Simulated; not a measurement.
Debugging vertical spin-state energies of CH5AlSe, SMILES [CH3][AlH][SeH] (Python API).

Script `run_spin.py`:
```python
import warnings

import dft as az
from ase import Atoms

FUNCTIONAL = "B3LYP"
DISPERSION = "d3bj"


def main() -> None:
    warnings.simplefilter("ignore", az.DeckWarning)

    atoms = Atoms(["C", "Al", "Se", "H", "H", "H", "H", "H"], positions=[
        (-0.7459, 0.8937, -0.4657),
        (0.8187, -0.1026, 0.0425),
        (0.6973, -1.5949, 1.9053),
        (-0.4973, 2.0344, -0.4224),
        (-1.6258, 0.6867, 0.1949),
        (-1.0839, 0.6913, -1.517),
        (2.2027, 0.061, -0.7849),
        (0.3264, -2.7267, 0.9914),
    ])
    ch5alse = az.Crystal.molecule_from_ase(atoms)

    base = ch5alse.calculation().functional(FUNCTIONAL, dispersion=DISPERSION)
    found = {}
    for unpaired in [0, 2]:
        data = base.spin("collinear", total=unpaired).run(threads=1, pin="off").report
        s = unpaired / 2
        found[unpaired] = data["free_energy_ev"]
        print(f"2S+1 = {unpaired + 1}: E = {found[unpaired]:.5f} eV, <S^2> = {abs(data['mean_field']['state']['spin_squared']):.3f} (pure state {s * (s + 1):.2f})")
    lowest = min(found, key=found.get)
    for unpaired, e in found.items():
        print(f"multiplicity {unpaired + 1}: {96.485332 * (e - found[lowest]):.1f} kJ/mol above the lowest")


if __name__ == "__main__":
    main()
```

```console
$ python run_spin.py
Traceback (most recent call last):
  File "run_spin.py", line 38, in <module>
    main()
    ~~~~^^
  File "run_spin.py", line 28, in main
    data = base.spin("collinear", total=unpaired).run(threads=1, pin="off").report
           ~~~~~~~~~~~~~~~~~~~~~~~~~~~~~~~~~~~~~~~~~~^^^^^^^^^^^^^^^^^^^^^^
  ...
dft.RefusalError: crystal.periodic: [false, false, false] — plane waves serve no molecule in free space; run it in a periodic box (the manual's SCF settings, § Molecules in a box). Leave crystal.periodic out and type crystal.lattice, kpoints, scf.occupations.method, an open shell's moments and, for an ion, output.charged_corrections. Or set basis.gaussian
```
(Library frames cut from the traceback.)

What is wrong, and how is it mended?

The fault: no basis is stated. The change:

```diff
--- before
+++ after
@@ -5,2 +5,3 @@
 
+BASIS = "6-31G*"
 FUNCTIONAL = "B3LYP"
@@ -24,3 +25,3 @@
 
-    base = ch5alse.calculation().functional(FUNCTIONAL, dispersion=DISPERSION)
+    base = ch5alse.calculation().basis(gaussian=BASIS).functional(FUNCTIONAL, dispersion=DISPERSION)
     found = {}
```

After the fix:

```console
$ python run_spin.py
2S+1 = 1: E = -73059.39881 eV, <S^2> = 0.000 (pure state 0.00)
2S+1 = 3: E = -73055.49684 eV, <S^2> = 2.004 (pure state 2.00)
multiplicity 1: 0.0 kJ/mol above the lowest
multiplicity 3: 376.5 kJ/mol above the lowest
```

What to keep in mind:
- Total energies depend on the basis set; only differences at equal settings carry meaning.
- The geometry is a force-field or estimated start, not a minimum of this method, and the basis set is short of its limit. All parts are taken at fixed geometry, without zero-point energy.
- b3lyp holds the VWN-RPA fit, as in Gaussian; the form of ORCA and Turbomole is b3lyp5.
- It ran for 13 s on 1 thread of Arm Neoverse V1, on a shared host, peak memory 0.29 GiB.
